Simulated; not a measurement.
# Be3Co: magnetic states, part 2 of 3

This session on Be3Co sets out to relax the cell, then find which magnetic order is lowest.

DFT PBE, scalar-relativistic, plane waves, PAW for the base; runs at other levels say so in their headings and inputs. Steps at another level of theory say so in their titles or inputs.

## Step 3: Full relaxation

File input.yaml:

```yaml
crystal:
  lattice:
    - [0.0, 2.5981199871, 2.5981199871]
    - [2.5981199871, 0.0, 2.5981199871]
    - [2.5981199871, 2.5981199871, 0.0]
  atoms:
    - { symbol: Be, position: [0.25, 0.25, 0.25] }
    - { symbol: Be, position: [0.75, 0.75, 0.75] }
    - { symbol: Be, position: [0.5, 0.5, 0.5] }
    - { symbol: Co, position: [0.0, 0.0, 0.0] }
basis:
  ecutwfc: 420
kpoints:
  mp_grid: { grid: [14, 14, 14] }
hamiltonian:
  xc: pbe
scf:
  occupations: { method: gaussian, width: 0.1 }
output:
  forces: true
  stress: true
  eigenvalues: true
  write_density: true
  write_potential: true
  elf: true
  volumetric_format: npy
relax:
  adjacent_minimum: "off"
  f_tol: 0.01
  max_steps: 80
  cell: { stress_tol: 0.05 }
```

Run with:

```sh
$ dft run input.yaml --threads 1 --pin off --max-ram 2560MiB --backend cpu --events-out ev --progress --plain --runs-dir out
```

The program printed:

```text
Warning: RAYON_NUM_THREADS=1 ignored (pool sized by the plan → 1); use --threads N
Engine: dft, x86_64-unknown-linux-gnu
Pseudopotentials: kind: paw
Pseudopotential: Be, paw, valence charge 2, recommended cutoff 420 eV (normal), Be.paw
Pseudopotential: Co, paw, valence charge 17, recommended cutoff 420 eV (normal), Co.paw
Functional definition: PBE
  parameter kappa = 0.804
  parameter beta = 0.06672455060314922
  exchange = pbe_x(kappa = kappa, mu = beta*pi^2/3)
  correlation = pbe_c(beta = beta)
Crystal: 4 atoms, lattice volume = 35.076 Å³
Basis set: ecut = 420 eV, 701 PW (Γ), exchange–correlation on 50×50×50 points (8 copies of the dense FFT grid, shifted against one another)
Bands: 16, of which v1, the nominal top of the filled ones, is band 12 counted from 1 (11 counted from 0)
Symmetry: 48 space group operations
Space group: Fm-3m (ITA 225), of the structure as read, at distance tolerance 3.3e-5 Å
k-points: 104 of 2744
Non-local potential: Be, projectors of the file, l = 0: 2, l = 1: 2, l = 2: 1
Non-local potential: Co, projectors of the file, l = 0: 3, l = 1: 2, l = 2: 3, l = 3: 1
PAW form: soft (Blöchl's): semilocal exchange-correlation on the pseudo side does not see the compensation charge
PAW one-centre angular grid: Be, 110 points (default); XC on 64 Gauss nodes
PAW one-centre angular grid: Co, 590 points (default); XC on 64 Gauss nodes
Initial density: superposition of atomic densities (neutral atoms: chi_scale 0, normalization atom), corrected by the library's trained network
Initial wavefunctions: pseudopotential atomic-orbital guess
Functional: x = pbe(κ = 0.804, μ = 0.2195149727645171), c = pbe(β = 0.06672455060314922)
SCF iter   1: F=—  HF=-5405.209875 eV  |F-HF|=—  |Δ(HF+E_count)|=         —  Δρ=5.97e-3  dr2=8.80e-3  ethr=1.77e-3  ⟨swp⟩=5.3  Hψ=8170  notcnv=0
preconditioner: auto → Kerker (q_TF=auto, 2.543 Å⁻¹)  [metal: Δε(μ)=0.056 eV  Ē_g=7.331 eV  σ=0.100 eV  W_gap=0.30  n_scr=14 (ndim 8)  ℏωp=24.3 eV  f_vac=0.000  D(μ)=1.73/eV (n_scr^D=14)]
SCF iter   2: F=—  HF=-5405.209332 eV  |F-HF|=—  |Δ(HF+E_count)|=   5.42e-4  Δρ=2.01e-3  dr2=1.18e-3  ethr=3.83e-5  ⟨swp⟩=1.0  Hψ=2518  notcnv=0
SCF iter   3: F=—  HF=-5405.209186 eV  |F-HF|=—  |Δ(HF+E_count)|=   1.46e-4  Δρ=5.21e-4  dr2=1.10e-4  ethr=5.14e-6  ⟨swp⟩=1.0  Hψ=1617  notcnv=0
SCF iter   4: F=—  HF=-5405.209169 eV  |F-HF|=—  |Δ(HF+E_count)|=   1.72e-5  Δρ=6.49e-5  dr2=1.02e-6  ethr=4.77e-7  ⟨swp⟩=1.2  Hψ=1683  notcnv=0
SCF iter   5: F=—  HF=-5405.209150 eV  |F-HF|=—  |Δ(HF+E_count)|=   1.94e-5  Δρ=1.46e-5  dr2=8.34e-8  ethr=4.42e-9  ⟨swp⟩=2.0  Hψ=2808  notcnv=0
SCF iter   6: F=-5405.209150 eV  HF=-5405.209150 eV  |F-HF|=4.44e-9  |Δ(HF+E_count)|=   5.88e-9  Δρ=4.15e-6  dr2=7.91e-9  ethr=3.63e-10  ⟨swp⟩=6.2  Hψ=9780  notcnv=0
SCF 1 converged in 6 iterations: F = -5405.209150 eV  dr2 = 7.91e-9
relax step   1: F+E_penalty+E_count = -5405.20914953 eV  Δ(F+E_penalty+E_count) = +0.000e0 eV  max|allowed force component| = 6.939e-18 eV/Å  Δτ_max = 0.0000 Å  P = -7.712 GPa  Ω = 35.076 Å³  (6 SCF iters, dr2 threshold 1.00e-7 eV, accepted)
Crystal: 4 atoms, lattice volume = 34.025 Å³
Basis set: ecut = 420 eV, 645 PW (Γ), exchange–correlation on 50×50×50 points (8 copies of the dense FFT grid, shifted against one another)
Initial density: handed on by an earlier stage of this run
Initial wavefunctions: those handed on with the density
iter 1 solved again at ethr=8.96e-5 eV; its pass at ethr=3.10e-3 eV (dr2=2.06e-2 eV) is discarded
SCF iter   1: F=—  HF=-5405.248833 eV  |F-HF|=—  |Δ(HF+E_count)|=         —  Δρ=8.66e-3  dr2=2.11e-2  ethr=8.96e-5  ⟨swp⟩=1.0  Hψ=9961  notcnv=0
preconditioner: auto → Kerker (q_TF=auto, 2.556 Å⁻¹)  [metal: Δε(μ)=0.010 eV  Ē_g=7.494 eV  σ=0.100 eV  W_gap=0.06  n_scr=14 (ndim 8)  ℏωp=24.7 eV  f_vac=0.000  D(μ)=1.68/eV (n_scr^D=14)]
SCF iter   2: F=—  HF=-5405.246882 eV  |F-HF|=—  |Δ(HF+E_count)|=   1.95e-3  Δρ=2.72e-3  dr2=2.65e-3  ethr=8.96e-5  ⟨swp⟩=1.0  Hψ=1664  notcnv=0
SCF iter   3: F=—  HF=-5405.246584 eV  |F-HF|=—  |Δ(HF+E_count)|=   2.98e-4  Δρ=3.64e-4  dr2=4.69e-5  ethr=1.15e-5  ⟨swp⟩=1.0  Hψ=1666  notcnv=0
SCF iter   4: F=—  HF=-5405.246581 eV  |F-HF|=—  |Δ(HF+E_count)|=   2.44e-6  Δρ=1.75e-4  dr2=4.52e-6  ethr=2.04e-7  ⟨swp⟩=2.0  Hψ=2285  notcnv=0
iter 5 did not close the SCF: its close was put off for the readings that it lacked (scf_convergence_deferred on its scf_iter line)
SCF iter   5: F=-5405.246581 eV  HF=-5405.246581 eV  |F-HF|=9.05e-8  |Δ(HF+E_count)|=   1.01e-7  Δρ=1.84e-5  dr2=1.45e-7  ethr=1.97e-8  ⟨swp⟩=1.9  Hψ=1760  notcnv=0
SCF iter   6: F=-5405.246581 eV  HF=-5405.246581 eV  |F-HF|=1.03e-8  |Δ(HF+E_count)|=   2.75e-8  Δρ=5.32e-6  dr2=1.43e-8  ethr=6.30e-10  ⟨swp⟩=6.0  Hψ=9285  notcnv=0
SCF 2 converged in 6 iterations: F = -5405.246581 eV  dr2 = 1.43e-8
relax step   2: F+E_penalty+E_count = -5405.24658117 eV  Δ(F+E_penalty+E_count) = -3.743e-2 eV  max|allowed force component| = 9.252e-17 eV/Å  Δτ_max = 0.0000 Å  P = -3.460 GPa  Ω = 34.025 Å³  energy of the carried Pulay correction = +4.709e-4 eV  (6 SCF iters, dr2 threshold 4.00e-7 eV, accepted)
Crystal: 4 atoms, lattice volume = 33.216 Å³
iter 1 solved again at ethr=5.64e-5 eV; its pass at ethr=3.10e-3 eV (dr2=1.30e-2 eV) is discarded
SCF iter   1: F=—  HF=-5405.256634 eV  |F-HF|=—  |Δ(HF+E_count)|=         —  Δρ=6.94e-3  dr2=1.33e-2  ethr=5.64e-5  ⟨swp⟩=1.0  Hψ=9959  notcnv=0
preconditioner: auto → Kerker (q_TF=auto, 2.566 Å⁻¹)  [metal: Δε(μ)=0.009 eV  Ē_g=7.652 eV  σ=0.100 eV  W_gap=0.05  n_scr=14 (ndim 8)  ℏωp=25.0 eV  f_vac=0.000  D(μ)=1.64/eV (n_scr^D=14)]
SCF iter   2: F=—  HF=-5405.255384 eV  |F-HF|=—  |Δ(HF+E_count)|=   1.25e-3  Δρ=2.16e-3  dr2=1.65e-3  ethr=5.64e-5  ⟨swp⟩=1.0  Hψ=1664  notcnv=0
SCF iter   3: F=—  HF=-5405.255198 eV  |F-HF|=—  |Δ(HF+E_count)|=   1.86e-4  Δρ=3.00e-4  dr2=3.04e-5  ethr=7.19e-6  ⟨swp⟩=1.0  Hψ=1667  notcnv=0
SCF iter   4: F=—  HF=-5405.255184 eV  |F-HF|=—  |Δ(HF+E_count)|=   1.33e-5  Δρ=1.49e-4  dr2=3.28e-6  ethr=1.32e-7  ⟨swp⟩=2.1  Hψ=2302  notcnv=0
iter 5 did not close the SCF: its close was put off for the readings that it lacked (scf_convergence_deferred on its scf_iter line)
SCF iter   5: F=-5405.255184 eV  HF=-5405.255184 eV  |F-HF|=5.37e-8  |Δ(HF+E_count)|=   1.89e-7  Δρ=1.49e-5  dr2=8.87e-8  ethr=1.43e-8  ⟨swp⟩=1.8  Hψ=1748  notcnv=0
SCF iter   6: F=-5405.255184 eV  HF=-5405.255184 eV  |F-HF|=7.01e-9  |Δ(HF+E_count)|=   1.73e-8  Δρ=4.44e-6  dr2=9.61e-9  ethr=3.86e-10  ⟨swp⟩=6.0  Hψ=9271  notcnv=0
SCF 3 converged in 6 iterations: F = -5405.255184 eV  dr2 = 9.61e-9
relax step   3: F+E_penalty+E_count = -5405.25518397 eV  Δ(F+E_penalty+E_count) = -8.603e-3 eV  max|allowed force component| = 3.065e-17 eV/Å  Δτ_max = 0.0000 Å  P = +0.272 GPa  Ω = 33.216 Å³  energy of the carried Pulay correction = +8.436e-4 eV  (6 SCF iters, dr2 threshold 4.00e-7 eV, accepted)
Crystal: 4 atoms, lattice volume = 33.274 Å³
iter 1 solved again at ethr=2.64e-7 eV; its pass at ethr=3.10e-3 eV (dr2=6.08e-5 eV) is discarded
SCF iter   1: F=—  HF=-5405.255231 eV  |F-HF|=—  |Δ(HF+E_count)|=         —  Δρ=5.00e-4  dr2=6.87e-5  ethr=2.64e-7  ⟨swp⟩=2.0  Hψ=8428  notcnv=0
preconditioner: auto → Kerker (q_TF=auto, 2.565 Å⁻¹)  [metal: Δε(μ)=0.031 eV  Ē_g=7.658 eV  σ=0.100 eV  W_gap=0.17  n_scr=14 (ndim 8)  ℏωp=24.9 eV  f_vac=0.000  D(μ)=1.64/eV (n_scr^D=14)]
SCF iter   2: F=—  HF=-5405.255206 eV  |F-HF|=—  |Δ(HF+E_count)|=   2.52e-5  Δρ=1.58e-4  dr2=8.79e-6  ethr=2.64e-7  ⟨swp⟩=1.0  Hψ=1664  notcnv=0
iter 3 did not close the SCF: its close was put off for the readings that it lacked (scf_convergence_deferred on its scf_iter line)
SCF iter   3: F=-5405.255204 eV  HF=-5405.255205 eV  |F-HF|=6.71e-8  |Δ(HF+E_count)|=   9.68e-7  Δρ=2.12e-5  dr2=1.32e-7  ethr=3.82e-8  ⟨swp⟩=1.1  Hψ=1670  notcnv=0
iter 4 did not close the SCF: its close was put off for the readings that it lacked (scf_convergence_deferred on its scf_iter line)
SCF iter   4: F=-5405.255205 eV  HF=-5405.255205 eV  |F-HF|=4.12e-9  |Δ(HF+E_count)|=   5.60e-8  Δρ=9.77e-6  dr2=1.43e-8  ethr=5.72e-10  ⟨swp⟩=2.0  Hψ=2853  notcnv=0
iter 5 did not close the SCF: its close was put off for the readings that it lacked (scf_convergence_deferred on its scf_iter line)
SCF iter   5: F=-5405.255205 eV  HF=-5405.255205 eV  |F-HF|=1.55e-10  |Δ(HF+E_count)|=   1.05e-9  Δρ=1.00e-6  dr2=2.96e-10  ethr=6.21e-11  ⟨swp⟩=1.0  Hψ=1664  notcnv=0
SCF iter   6: F=-5405.255205 eV  HF=-5405.255205 eV  |F-HF|=4.09e-11  |Δ(HF+E_count)|=  5.00e-11  Δρ=3.57e-7  dr2=5.15e-11  ethr=1.29e-12  ⟨swp⟩=4.4  Hψ=7631  notcnv=0
SCF 4 converged in 6 iterations: F = -5405.255205 eV  dr2 = 5.15e-11
relax step   4: F+E_penalty+E_count = -5405.25520459 eV  Δ(F+E_penalty+E_count) = -2.063e-5 eV  max|allowed force component| = 5.031e-17 eV/Å  Δτ_max = 0.0000 Å  P = -0.008 GPa  Ω = 33.274 Å³  energy of the carried Pulay correction = +8.168e-4 eV  (6 SCF iters, dr2 threshold 1.85e-7 eV, accepted)
Initial wavefunctions: pseudopotential atomic-orbital guess (no wavefunctions were taken with the density)
iter 1 solved again at ethr=8.95e-8 eV; its pass at ethr=3.10e-3 eV (dr2=2.06e-5 eV) is discarded
SCF iter   1: F=—  HF=-5405.254564 eV  |F-HF|=—  |Δ(HF+E_count)|=         —  Δρ=1.98e-4  dr2=1.64e-6  ethr=8.95e-8  ⟨swp⟩=3.0  Hψ=12075  notcnv=0
preconditioner: auto → Kerker (q_TF=auto, 2.565 Å⁻¹)  [metal: Δε(μ)=0.030 eV  Ē_g=7.657 eV  σ=0.100 eV  W_gap=0.17  n_scr=14 (ndim 8)  ℏωp=24.9 eV  f_vac=0.000  D(μ)=1.64/eV (n_scr^D=14)]
SCF iter   2: F=—  HF=-5405.254543 eV  |F-HF|=—  |Δ(HF+E_count)|=   2.13e-5  Δρ=1.01e-4  dr2=4.33e-7  ethr=7.11e-9  ⟨swp⟩=1.0  Hψ=1664  notcnv=0
SCF iter   3: F=—  HF=-5405.254543 eV  |F-HF|=—  |Δ(HF+E_count)|=   4.30e-8  Δρ=2.33e-6  dr2=4.15e-10  ethr=1.88e-9  ⟨swp⟩=2.0  Hψ=1768  notcnv=0
SCF iter   4: F=—  HF=-5405.254543 eV  |F-HF|=—  |Δ(HF+E_count)|=   3.09e-9  Δρ=1.88e-6  dr2=9.42e-10  ethr=1.81e-12  ⟨swp⟩=2.0  Hψ=2874  notcnv=0
SCF iter   5: F=—  HF=-5405.254543 eV  |F-HF|=—  |Δ(HF+E_count)|=  2.68e-10  Δρ=8.45e-7  dr2=2.51e-10  ethr=1.81e-12  ⟨swp⟩=2.0  Hψ=2777  notcnv=0
SCF iter   6: F=-5405.254543 eV  HF=-5405.254543 eV  |F-HF|=4.55e-12  |Δ(HF+E_count)|=  2.27e-11  Δρ=1.31e-7  dr2=4.30e-12  ethr=1.00e-12  ⟨swp⟩=4.4  Hψ=7029  notcnv=0
SCF 5 converged in 6 iterations: F = -5405.254543 eV  dr2 = 4.30e-12
relax step   5: F+E_penalty+E_count = -5405.25454259 eV  Δ(F+E_penalty+E_count) = +6.620e-4 eV  max|allowed force component| = 5.551e-17 eV/Å  Δτ_max = 0.0000 Å  P = -0.029 GPa  Ω = 33.274 Å³  stress off target by 2.91e-2 GPa  SCF on the basis re-selected at this cell (its energy is not comparable with the rows above)  (6 SCF iters)
basis re-selected at this cell: Δ(F+E_penalty+E_count) = +6.620e-4 eV, ΔP = -0.021 GPa vs the last step (what re-selecting the basis moved, of the pressure what is left beyond the Pulay correction that the steps carried, after the strain that the cell walked since its last selection, with what the two solves' SCF thresholds leave and, on support functions, any second-order correction that the steps lacked; it is no measure of the basis error at this ecutwfc). This SCF's stress stands 2.91e-2 GPa from its target on what of the cell is left free (relax.cell.stress_tol is 5.00e-2 GPa) and its largest allowed force component is 5.55e-17 eV/Å (relax.f_tol is 1.00e-2 eV/Å): within both
SCF converged after 6 iterations
Free energy (F): -5405.254543 eV
Harris-Foulkes:  -5405.254543 eV  (|F-HF|=4.55e-12)
Internal energy: -5405.246356 eV  (E = F + TS)
E sigma→0 (E₀):  -5405.250450 eV
Entropy (-TS):   -0.008186 eV (-2.047 meV/atom)
Fermi energy:    11.584674 eV
--- Per-component energies (eV) ---
  E_band       = -318.616645
  E_kinetic    = 521.744418
  E_local      = -3948.558285  (includes V_loc(G=0)·N_el)
  E_nonlocal   = 469.127795
  E_hartree    = 1703.369757
  E_xc         = -219.676998
  E_vxc        = -269.424907  (∫ρ·V_xc dr)
  E_paw        = -1696.494822  (= ΣΔE_a)
  E_vpaw       = -498.245439  (= ΣTr[D̂ρ^β])
  E_aug_tail   = 0.000098  (compensation charges beyond the density's cutoff)
  E_ewald      = -2234.758319
  E_smearing   = -0.008186  (= −TS)
  E_closure    = 0.000000  (closes the sum)
  Σ components = -5405.254543   (vs F -5405.254543, Δ=0.00e0)
--- Forces (eV/Å), atoms counted from 1 ---
  atom   1  Be    -0.00000000    -0.00000000    -0.00000000
  atom   2  Be     0.00000000     0.00000000     0.00000000
  atom   3  Be     0.00000000    -0.00000000    -0.00000000
  atom   4  Co     0.00000000    -0.00000000    -0.00000000
  max |Σ_I F_I| component: 1.85e-17 eV/Å
--- Stress (GPa, compression-positive) ---
       -0.029135       0.000000       0.000000
       -0.000000      -0.029135       0.000000
       -0.000000       0.000000      -0.029135
  P = ⅓ Tr σ = -0.0291 GPa (-0.291 kbar)
--- Band table (eV; the first three rows and the last of 104) ---
  k-point 0: bands = ["-82.9964", "-46.3118", "-46.3118", "-46.3118", "1.0992", "8.5745", "8.5745", "8.5745", "10.1300", "10.1300", "14.4795", "14.4795", "14.4795", "16.8438", "16.8438", "16.8438"]
  k-point 1: bands = ["-82.9964", "-46.3120", "-46.3118", "-46.3118", "1.1720", "8.4915", "8.5936", "8.5936", "10.0773", "10.0773", "14.0330", "14.4856", "14.4856", "16.8698", "16.8698", "16.8937"]
  k-point 2: bands = ["-82.9964", "-46.3126", "-46.3119", "-46.3119", "1.3895", "8.2355", "8.6358", "8.6358", "9.9611", "9.9611", "13.0827", "14.4903", "14.4903", "16.7579", "16.7579", "17.0422"]
  k-point 103: bands = ["-82.9963", "-46.3150", "-46.3145", "-46.3138", "5.7817", "6.4951", "6.7352", "6.8668", "10.0026", "10.2116", "10.3308", "10.5615", "11.5796", "18.0778", "18.3493", "19.1819"]
--- Relaxed structure (4 steps of the walk, 4 accepted, 1 SCFs on fresh bases) ---
  F+E_penalty+E_count = -5405.25454259 eV   max|allowed force component| = 5.551e-17 eV/Å   (the final SCF, on the basis selected at the relaxed cell)
  cell:  # Å, volume = 33.2738 Å³
    - [-6.082600364269111e-34, 2.552842657882593, 2.552842657882593]
    - [2.552842657882593, -5.6049092361851485e-34, 2.552842657882593]
    - [2.552842657882593, 2.552842657882593, -2.2292252643918154e-35]
  atoms:
    - { symbol: Be, position: [0.25, 0.25, 0.25] }
    - { symbol: Be, position: [0.7500000000000001, 0.7500000000000001, 0.7500000000000001] }
    - { symbol: Be, position: [0.5, 0.5, 0.5] }
    - { symbol: Co, position: [-7.344615230664478e-36, -1.5802233755010775e-35, -1.438458728338354e-35] }
```

Run time: 45 s. Hardware: 1 thread of Intel Xeon at 2.50GHz (Skylake/Cascade Lake), shared host; peak memory 0.39 GiB.

Relaxation path:

```csv
step,energy from step 1 (eV/cell),largest force component (eV/Å),pressure (GPa),volume (Å³)
1,0.0000,0.0000,-7.71,35.08
2,-0.0374,0.0000,-3.46,34.03
3,-0.0460,0.0000,0.27,33.22
4,-0.0461,0.0000,-0.01,33.27
5,-0.0454,0.0000,-0.03,33.27
```

Step 1 is the start. Step 5 repeats the geometry before it on a plane-wave basis chosen anew for that cell, so its energy need not be comparable with the rows above.

Lengths and angles in the start's conventional setting:

|  | before | after | change |
| --- | --- | --- | --- |
| a (Å) | 5.196 | 5.106 | -1.7 % |
| b (Å) | 5.196 | 5.106 | -1.7 % |
| c (Å) | 5.196 | 5.106 | -1.7 % |
| volume (Å³/atom) | 8.77 | 8.32 | -5.1 % |
| shortest distance (Å) | 2.250 | 2.211 | -1.7 % |
| space group (0.01 Å) | Fm-3m | Fm-3m | same |

The run keeps the 48 symmetry operations of the start, so it could not have lowered the symmetry.

The maps below are laid out on this run's own conventional cell (a, b, c = 5.106, 5.106, 5.106 Å).

Density in a lattice plane of the grid's cell (edges 5.11 and 5.11 Å, at 0.000 of the third edge), which holds Be and Co.

Ten even steps from ' ' (0.07 e/Å³) to '@' (57.06 e/Å³):
```
++--..                                      ..--
....                                          ..
                                                
                                                
                                                
                                                
                                                
                      ......                    
                    ..--++--..                  
                    ::**@@**::                  
                    ..--++--..                  
                      ......                    
                                                
                                                
                                                
                                                
                                                
....                                          ..
++--..                                      ..--
@@**::                                      ::**
```
Columns run along the first of these edges and rows up along the second, over one cell in 24 and 20 even steps from the bottom left corner. Atoms in the plane (fractional): Be at (0.00, 0.50), Be at (0.50, 0.00), Co at (0.00, 0.00), Co at (0.50, 0.50).

ELF in the same plane.

Values, 12 rows by 12 columns:
```
0.74 0.42 0.19 0.42 0.52 0.22 0.05 0.22 0.52 0.42 0.19 0.42
0.18 0.19 0.32 0.50 0.56 0.52 0.47 0.52 0.56 0.50 0.32 0.19
0.38 0.42 0.50 0.54 0.50 0.42 0.38 0.42 0.50 0.54 0.50 0.42
0.47 0.52 0.56 0.50 0.32 0.19 0.18 0.19 0.32 0.50 0.56 0.52
0.05 0.22 0.52 0.42 0.19 0.42 0.74 0.42 0.19 0.42 0.52 0.22
0.00 0.05 0.47 0.38 0.18 0.74 0.98 0.74 0.18 0.38 0.47 0.05
0.05 0.22 0.52 0.42 0.19 0.42 0.74 0.42 0.19 0.42 0.52 0.22
0.47 0.52 0.56 0.50 0.32 0.19 0.18 0.19 0.32 0.50 0.56 0.52
0.38 0.42 0.50 0.54 0.50 0.42 0.38 0.42 0.50 0.54 0.50 0.42
0.18 0.19 0.32 0.50 0.56 0.52 0.47 0.52 0.56 0.50 0.32 0.19
0.74 0.42 0.19 0.42 0.52 0.22 0.05 0.22 0.52 0.42 0.19 0.42
0.98 0.74 0.18 0.38 0.47 0.05 0.00 0.05 0.47 0.38 0.18 0.74
```
Columns run along the first of these edges and rows up along the second, over one cell in 12 and 12 even steps from the bottom left corner. Atoms in the plane (fractional): Be at (0.00, 0.50), Be at (0.50, 0.00), Co at (0.00, 0.00), Co at (0.50, 0.50).

Both are smooth fields of the valence electrons: close to the nuclei they are not physical.

Maxima of ELF outside the ion cores: 0.56 on the Be–Be line, 1.1 Å from Be.

## Step 4: Start: large parallel starting moments

File input.yaml:

```yaml
crystal:
  lattice:
    - [0.0, 2.5528426579, 2.5528426579]
    - [2.5528426579, 0.0, 2.5528426579]
    - [2.5528426579, 2.5528426579, 0.0]
  atoms:
    - { symbol: Be, position: [0.25, 0.25, 0.25] }
    - { symbol: Be, position: [0.75, 0.75, 0.75] }
    - { symbol: Be, position: [0.5, 0.5, 0.5] }
    - { symbol: Co, position: [0.0, 0.0, 0.0], spin: 3.5 }
basis:
  ecutwfc: 420
kpoints:
  mp_grid: { grid: [14, 14, 14] }
hamiltonian:
  xc: pbe
scf:
  occupations: { method: gaussian, width: 0.1 }
  lower_state_search: "off"
output:
  forces: true
  stress: true
  eigenvalues: true
  populations: true
magnetization:
  spin_polarized: true
```

Run with:

```sh
$ dft run input.yaml --threads 1 --pin off --max-ram 2560MiB --backend cpu --events-out ev --progress --plain --runs-dir out
```

The program printed (excerpt; [...] marks lines left out):

```text
Warning: RAYON_NUM_THREADS=1 ignored (pool sized by the plan → 1); use --threads N
[...]
Pseudopotentials: kind: paw
Pseudopotential: Be, paw, valence charge 2, recommended cutoff 420 eV (normal), Be.paw
Pseudopotential: Co, paw, valence charge 17, recommended cutoff 420 eV (normal), Co.paw
Functional definition: PBE
[...]
Crystal: 4 atoms, lattice volume = 33.274 Å³
Basis set: ecut = 420 eV, 645 PW (Γ), exchange–correlation on 50×50×50 points (8 copies of the dense FFT grid, shifted against one another)
[...]
WARN: the starting moments were not kept: the SCF closed with an absolute magnetisation of 1.5e-6 μB, where they sum to 3.5 μB in size (1 site). That is at most 0.1 of that sum. Measured as dr2_m measures the in/out step, that magnetisation stands 1.2e-12 eV from none, at or under the [...]
       -0.029141       0.000000      -0.000000
        0.000000      -0.029141       0.000000
       -0.000000      -0.000000      -0.029141
  P = ⅓ Tr σ = -0.0291 GPa (-0.291 kbar)
--- Band table (eV; the first three rows and the last of 208) ---
  k-point 0 ↑: bands = ["-82.9964", "-46.3118", "-46.3118", "-46.3118", "1.0992", "8.5745", "8.5745", "8.5745", "10.1300", "10.1300", "14.4795", "14.4795", "14.4795", "16.8438", "16.8438", "16.8438", "19.1080", "19.1080"]
[...]
--- Löwdin populations: 4 sites ---
  site symbol       q [e]    m [muB]
     0     Be      1.1312     0.0000
     1     Be      1.1312     0.0000
     2     Be      1.1047    -0.0000
     3     Co     17.6216    -0.0000
  spilling = 0.087452 (of n_electrons = 23.000000)
```

Run time: 41 s. Hardware: 1 thread of Intel Xeon at 2.50GHz (Skylake/Cascade Lake), shared host; peak memory 0.4 GiB.

Result: -1351.3126 eV/atom at zero smearing, pressure -0.03 GPa and no gap on the mesh. The moments have vanished. The log warns that the starting moments were lost.

(Continued in part 3 of 3.)
